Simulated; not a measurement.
# MoF5: the cost of one run

Program: an electronic-structure code. Level of theory: DFT PBE, scalar-relativistic, plane waves, PAW. These are calculated values, not measurements.

2 further runs of the same task are left out: 1 that didn't finish, 1 set aside as unsound or not needed. Runs told in other sessions of the task aren't counted.

### Step 1. The structure to begin with

Symmetry: P4/mmm, No. 123, tetragonal system. The conventional cell has a = 6.887 Å, b = 6.887 Å, c = 4.006 Å, α = 90.00°, β = 90.00°, γ = 90.00°. Mo (site symmetry 4/mmm) is surrounded by 6 F at 1.86 to 2.00 Å. F (site symmetry m2m) is surrounded by 1 Mo at 1.86 Å. F (site symmetry 4/mmm) is surrounded by 2 Mo at 2.00 Å.

Coordinates:

```xyz
6
Lattice="6.8873 0.0000 0.0000 0.0000 6.8873 0.0000 0.0000 0.0000 4.0060" Properties=species:S:1:pos:R:3 pbc="T T T"
Mo    3.4437    3.4437    0.0000
F     1.5864    3.4437    0.0000
F     5.3009    3.4437    0.0000
F     3.4437    1.5864    0.0000
F     3.4437    5.3009    0.0000
F     3.4437    3.4437    2.0030
```

The cell was relaxed beforehand at this level, from a generated guess; it needn't be the stable form of this composition. At a tolerance of 0.05 Å it has space group P4/mmm (No. 123); it has 31.67 Å³/atom, an uncorrected energy of -2.43 eV/atom over the elements.

### Step 2. Electronic structure at the relaxed geometry

Input file input.yaml:

```yaml
crystal:
  lattice:
    - [6.8873363, 0.0, 0.0]
    - [0.0, 6.8873363, 0.0]
    - [0.0, 0.0, 4.0060102]
  atoms:
    - { symbol: Mo, position: [0.5, 0.5, 0.0], spin: 0.52 }
    - { symbol: F, position: [0.230334, 0.5, 0.0] }
    - { symbol: F, position: [0.769666, 0.5, 0.0] }
    - { symbol: F, position: [0.5, 0.230334, 0.0] }
    - { symbol: F, position: [0.5, 0.769666, 0.0] }
    - { symbol: F, position: [0.5, 0.5, 0.5] }
basis:
  ecutwfc: 420
kpoints:
  mp_grid: { grid: [6, 6, 10] }
  band_path:
    path:
      - [[0.0, 0.0, 0.0], [0.0, 0.5, 0.0], [0.5, 0.5, 0.0], [0.0, 0.0, 0.0], [0.0, 0.0, 0.5], [0.0, 0.5, 0.5], [0.5, 0.5, 0.5], [0.0, 0.0, 0.5]]
      - [[0.0, 0.5, 0.0], [0.0, 0.5, 0.5]]
      - [[0.5, 0.5, 0.0], [0.5, 0.5, 0.5]]
    npoints: 14
hamiltonian:
  xc: pbe
scf:
  occupations: { method: gaussian, width: 0.1 }
  n_extra_bands: 15
output:
  forces: true
  stress: true
  eigenvalues: true
  populations: true
  dos: { projected: true, de: 0.02, nscf_kmesh: { grid: [8, 8, 12] } }
  bader: true
  write_density: true
  write_potential: true
  elf: true
  volumetric_format: npy
magnetization:
  spin_polarized: true
checkpoint:
  read: start.run
  write: ck
  compress: false
  write_wavefunctions: false
  write_every: 100000
```

Run with:

```
$ dft run input.yaml --threads 4 --pin off --max-ram 8192MiB --backend cpu --events-out ev --progress --plain --runs-dir out
```

Q: Estimate wall time and peak memory on 4 threads of Intel Xeon Platinum 8259CL at 2.50GHz (Skylake/Cascade Lake), shared host.

About 91 s, with a peak of 1.1 GiB.
